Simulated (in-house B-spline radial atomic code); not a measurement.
# Md⁴⁵⁺: excited configurations in jj coupling

How much energy does it take to promote electrons of Md⁴⁵⁺ to other shells? Each configuration is solved by itself and compared with the reference.

The numbers are computed with in-house B-spline radial atomic code version 1 (Dirac-Hartree-Fock, average of configuration, Fermi nucleus, basis-set limit), except any that are marked as measured or tabulated.

## (1) The system

* element: mendelevium (Z = 101)
* charge: +45
* electrons: 56
* configuration: 1s2 2s2 2p6 3s2 3p6 3d10 4s2 4p6 4d10 4f-6 4f+4
* Hamiltonian: Dirac-Coulomb
* nucleus: Fermi, rms radius 5.892 fm

In configurations, a minus sign after the shell means j = l − 1/2 and a plus sign j = l + 1/2; the count of electrons follows.

The run's settings:

```ini
Z = 101
electrons = 56.0
configuration = 1s2 2s2 2p6 3s2 3p6 3d10 4s2 4p6 4d10 4f-6 4f+4
hamiltonian = dirac
method = hf
spin_polarised = False
nucleus = fermi
rms_radius = 5.892056891708521
mass_number = 258
atomic_mass = 258.098433634
speed_of_light = 137.035999084
```

From the earlier run of the reference: total energy -34592.785945 hartree. Levels, eight at most:

```csv
orbital,occupation,energy (eV),<r> (bohr)
3d5/2,6,-6473.95,0.1247
4s1/2,2,-3754.24,0.2685
4p1/2,2,-3556.73,0.2645
4p3/2,4,-3116.91,0.2981
4d3/2,4,-2810.85,0.2885
4d5/2,6,-2719.55,0.2983
4f5/2,6,-2333.98,0.2740
4f7/2,4,-2306.27,0.2784
```

## (2) Configuration 1s2 2s2 2p6 3s2 3p6 3d10 4s2 4p6 4d10 4f-2 4f+7 8p+1

Settings: those of step 1 with these lines changed.

```diff
@@ -2,3 +2,3 @@
 electrons = 56.0
-configuration = 1s2 2s2 2p6 3s2 3p6 3d10 4s2 4p6 4d10 4f-6 4f+4
+configuration = 1s2 2s2 2p6 3s2 3p6 3d10 4s2 4p6 4d10 4f-2 4f+7 8p+1
 hamiltonian = dirac
```

Results of the run (chosen fields of its result record, rounded):

```text
{
  "status": "converged",
  "iterations": 8,
  "energy [hartree]": {"total": -34525.3991842, "kinetic": 45026.0234101, "nuclear": -87533.3298188, "coulomb": 8454.63441746, "exact_exchange": -472.727193008},
  "breit [hartree]": {"gaunt": 58.34089, "retardation": -6.026619, "frequency_dependence": -1.576492},
  "qed [hartree]": {"self_energy": 51.42475, "uehling": -14.98489, "wichmann_kroll": 0.8782704},
  "recoil [hartree]": 0.04034528,
  "total_with_corrections [hartree]": -34437.3029326,
  "orbitals [hartree, bohr; first row names the columns]": [
    ["name", "occ", "eps", "<r>"],
    ["1s1/2", 2.0, -5461.4249, 0.011811],
    ["2s1/2", 2.0, -1122.5469, 0.048625],
    ["2p1/2", 2.0, -1087.7773, 0.038817],
    ["2p3/2", 4.0, -861.0934, 0.050307],
    ["3s1/2", 2.0, -345.692, 0.12681],
    ["3p1/2", 2.0, -329.73299, 0.11842],
    ["3p3/2", 4.0, -275.48236, 0.13858],
    ["3d3/2", 4.0, -250.97929, 0.11878],
    ["3d5/2", 6.0, -241.00658, 0.12472],
    ["4s1/2", 2.0, -140.21379, 0.26757],
    ["4p1/2", 2.0, -132.64443, 0.26367],
    ["4p3/2", 4.0, -116.77075, 0.29661],
    ["4d3/2", 4.0, -104.86298, 0.28734],
    ["4d5/2", 6.0, -102.36332, 0.29615],
    ["4f5/2", 2.0, -87.835771, 0.27182],
    ["4f7/2", 7.0, -87.155725, 0.27581],
    ["8p3/2", 1.0, -20.691121, 1.6511]
  ],
  "sum_r [bohr^k]": {"-1": 866.9886, "1": 11.96859, "2": 5.871878},
  "energy_minus_base [hartree]": 67.3867612,
  "energy_minus_base_with_corrections [hartree]": 67.3061361
}
```

Run time: 0.8 s. Hardware: 1 thread, shared host.

energy_minus_base is the energy less that of the reference run.

Radial density 4πr²n(r) and radial functions P(r) = rR(r):

```csv
r (bohr),4πr²n,4f7/2,8p3/2
0.00142,57.33,0.0000,0.0046
0.00220,88.95,0.0000,0.0100
0.00340,126.1,0.0000,0.0212
0.00527,157.5,0.0001,0.0433
0.00816,165.0,0.0003,0.0835
0.0126,148.2,0.0015,0.1463
0.0196,149.3,0.0072,0.2199
0.0303,190.7,0.0315,0.2406
0.0470,185.2,0.1225,0.0958
0.0727,165.6,0.3967,-0.2150
0.113,189.8,1.0103,-0.2814
0.175,114.9,1.7981,0.2528
0.270,124.0,1.9743,0.2460
0.419,37.91,1.0970,-0.5312
0.648,1.336,0.2203,0.5409
1.00,0.2964,0.0090,-0.5433
1.56,0.4331,0.0000,0.6580
2.41,0.2209,0.0000,0.4700
3.73,2.469e-05,0.0000,0.0050
5.78,1.284e-08,0.0000,0.0001
```

On the record's full grid the radial density has clear maxima near r = 0.0066, 0.038, 0.11, 0.27, 1.9 bohr.

X-ray form factor of the spherical density:

```csv
sinθ/λ (1/Å),f (electrons)
0,56.000
0.1,55.586
0.2,54.538
0.3,53.213
0.4,51.784
0.6,48.254
0.8,43.726
1,38.922
1.4,29.738
1.8,22.780
2.5,16.156
4,10.415
6,5.967
```

## (3) Configuration 1s2 2s2 2p6 3s2 3p6 3d10 4s2 4p6 4d10 4f-4 4f+6

Settings: those of step 2 with these lines changed.

```diff
@@ -2,3 +2,3 @@
 electrons = 56.0
-configuration = 1s2 2s2 2p6 3s2 3p6 3d10 4s2 4p6 4d10 4f-2 4f+7 8p+1
+configuration = 1s2 2s2 2p6 3s2 3p6 3d10 4s2 4p6 4d10 4f-4 4f+6
 hamiltonian = dirac
```

Results of the run:

```text
{
  "status": "converged",
  "iterations": 8,
  "energy [hartree]": {"total": -34590.9802768, "kinetic": 45090.8461657, "nuclear": -87797.7404266, "coulomb": 8591.59211298, "exact_exchange": -475.678128964},
  "breit [hartree]": {"gaunt": 58.38657, "retardation": -6.029309, "frequency_dependence": -1.573129},
  "qed [hartree]": {"self_energy": 51.40973, "uehling": -14.98326, "wichmann_kroll": 0.8781714},
  "recoil [hartree]": 0.0403232,
  "total_with_corrections [hartree]": -34502.8511782,
  "orbitals [hartree, bohr; first row names the columns]": [
    ["name", "occ", "eps", "<r>"],
    ["1s1/2", 2.0, -5458.7752, 0.011811],
    ["2s1/2", 2.0, -1119.8061, 0.048623],
    ["2p1/2", 2.0, -1085.0625, 0.038816],
    ["2p3/2", 4.0, -858.34337, 0.050304],
    ["3s1/2", 2.0, -342.94712, 0.12685],
    ["3p1/2", 2.0, -327.0746, 0.11849],
    ["3p3/2", 4.0, -272.71748, 0.13864],
    ["3d3/2", 4.0, -248.42549, 0.11895],
    ["3d5/2", 6.0, -238.15855, 0.12475],
    ["4s1/2", 2.0, -138.0025, 0.26842],
    ["4p1/2", 2.0, -130.56966, 0.26455],
    ["4p3/2", 4.0, -114.64657, 0.29797],
    ["4d3/2", 4.0, -103.02389, 0.28867],
    ["4d5/2", 6.0, -100.16671, 0.29801],
    ["4f5/2", 4.0, -85.694134, 0.27397],
    ["4f7/2", 6.0, -84.872588, 0.27821]
  ],
  "sum_r [bohr^k]": {"-1": 869.6065, "1": 10.63491, "2": 2.947031},
  "energy_minus_base [hartree]": 1.80566866,
  "energy_minus_base_with_corrections [hartree]": 1.7578905
}
```

It took 0.54 s on 1 thread, shared host.

## (4) Configuration 1s2 2s2 2p6 3s2 3p6 3d10 4s2 4p6 4d10 4f-5 4f+5

Settings: those of step 3 with these lines changed.

```diff
@@ -2,3 +2,3 @@
 electrons = 56.0
-configuration = 1s2 2s2 2p6 3s2 3p6 3d10 4s2 4p6 4d10 4f-4 4f+6
+configuration = 1s2 2s2 2p6 3s2 3p6 3d10 4s2 4p6 4d10 4f-5 4f+5
 hamiltonian = dirac
```

Results of the run:

```text
{
  "status": "converged",
  "iterations": 8,
  "energy [hartree]": {"total": -34591.8342441, "kinetic": 45093.2439415, "nuclear": -87802.723457, "coulomb": 8593.66837343, "exact_exchange": -476.023102059},
  "breit [hartree]": {"gaunt": 58.40973, "retardation": -6.029311, "frequency_dependence": -1.572679},
  "qed [hartree]": {"self_energy": 51.40667, "uehling": -14.98318, "wichmann_kroll": 0.8781664},
  "recoil [hartree]": 0.04032085,
  "total_with_corrections [hartree]": -34503.6845245,
  "orbitals [hartree, bohr; first row names the columns]": [
    ["name", "occ", "eps", "<r>"],
    ["1s1/2", 2.0, -5458.7246, 0.011811],
    ["2s1/2", 2.0, -1119.7531, 0.048623],
    ["2p1/2", 2.0, -1085.0116, 0.038816],
    ["2p3/2", 4.0, -858.28832, 0.050304],
    ["3s1/2", 2.0, -342.9035, 0.12686],
    ["3p1/2", 2.0, -327.08478, 0.11851],
    ["3p3/2", 4.0, -272.64041, 0.13864],
    ["3d3/2", 4.0, -248.49002, 0.11901],
    ["3d5/2", 6.0, -238.03664, 0.12471],
    ["4s1/2", 2.0, -137.98456, 0.26844],
    ["4p1/2", 2.0, -130.63898, 0.26455],
    ["4p3/2", 4.0, -114.59591, 0.29802],
    ["4d3/2", 4.0, -103.16085, 0.28856],
    ["4d5/2", 6.0, -100.0546, 0.29816],
    ["4f5/2", 5.0, -85.733699, 0.27396],
    ["4f7/2", 5.0, -84.813755, 0.27831]
  ],
  "sum_r [bohr^k]": {"-1": 869.6558, "1": 10.63193, "2": 2.945311},
  "energy_minus_base [hartree]": 0.951701364,
  "energy_minus_base_with_corrections [hartree]": 0.924544272
}
```

Wall time 0.54 s (1 thread, shared host).

## (5) Run with 1s2 2s2 2p6 3s2 3p6 3d10 4s2 4p6 4d10 4f-2 4f+8

Settings: those of step 4 with these lines changed.

```diff
@@ -2,3 +2,3 @@
 electrons = 56.0
-configuration = 1s2 2s2 2p6 3s2 3p6 3d10 4s2 4p6 4d10 4f-5 4f+5
+configuration = 1s2 2s2 2p6 3s2 3p6 3d10 4s2 4p6 4d10 4f-2 4f+8
 hamiltonian = dirac
```

Results of the run:

```text
{
  "status": "converged",
  "iterations": 8,
  "energy [hartree]": {"total": -34589.5657609, "kinetic": 45086.3370551, "nuclear": -87788.2764714, "coulomb": 8591.04218833, "exact_exchange": -478.668532983},
  "breit [hartree]": {"gaunt": 58.35996, "retardation": -6.029336, "frequency_dependence": -1.574034},
  "qed [hartree]": {"self_energy": 51.41583, "uehling": -14.98342, "wichmann_kroll": 0.8781811},
  "recoil [hartree]": 0.04032781,
  "total_with_corrections [hartree]": -34501.4582543,
  "orbitals [hartree, bohr; first row names the columns]": [
    ["name", "occ", "eps", "<r>"],
    ["1s1/2", 2.0, -5458.8715, 0.011811],
    ["2s1/2", 2.0, -1119.9069, 0.048623],
    ["2p1/2", 2.0, -1085.159, 0.038815],
    ["2p3/2", 4.0, -858.44817, 0.050305],
    ["3s1/2", 2.0, -343.02922, 0.12685],
    ["3p1/2", 2.0, -327.04898, 0.11844],
    ["3p3/2", 4.0, -272.86675, 0.13866],
    ["3d3/2", 4.0, -248.29147, 0.11882],
    ["3d5/2", 6.0, -238.39763, 0.12482],
    ["4s1/2", 2.0, -138.0355, 0.26838],
    ["4p1/2", 2.0, -130.42803, 0.26457],
    ["4p3/2", 4.0, -114.74538, 0.29785],
    ["4d3/2", 4.0, -102.74707, 0.28889],
    ["4d5/2", 6.0, -100.3883, 0.29773],
    ["4f5/2", 2.0, -85.611974, 0.27399],
    ["4f7/2", 8.0, -84.987382, 0.278]
  ],
  "sum_r [bohr^k]": {"-1": 869.5128, "1": 10.64034, "2": 2.950104},
  "energy_minus_base [hartree]": 3.22018455,
  "energy_minus_base_with_corrections [hartree]": 3.15081446
}
```

Run time: 0.52 s. Hardware: 1 thread, shared host.

## (6) All configurations in order

| net move | configuration | energy above the reference (eV) | with Breit, QED, recoil (eV) | largest <r> (bohr) |
| --- | --- | --- | --- | --- |
| 4f5/2 → 4f7/2 | 1s2 2s2 2p6 3s2 3p6 3d10 4s2 4p6 4d10 4f-5 4f+5 | 25.897 | 25.158 | 0.298 |
| 2×4f5/2 → 2×4f7/2 | 1s2 2s2 2p6 3s2 3p6 3d10 4s2 4p6 4d10 4f-4 4f+6 | 49.135 | 47.835 | 0.298 |
| 4×4f5/2 → 4×4f7/2 | 1s2 2s2 2p6 3s2 3p6 3d10 4s2 4p6 4d10 4f-2 4f+8 | 87.626 | 85.738 | 0.298 |
| 4×4f5/2 → 3×4f7/2, 8p3/2 | 1s2 2s2 2p6 3s2 3p6 3d10 4s2 4p6 4d10 4f-2 4f+7 8p+1 | 1833.69 | 1831.49 | 1.65 |

The energies run from 25.897 eV (4f5/2 → 4f7/2) to 1833.69 eV (4×4f5/2 → 3×4f7/2, 8p3/2). These are averages over configurations, without correlation, not spectroscopic levels.
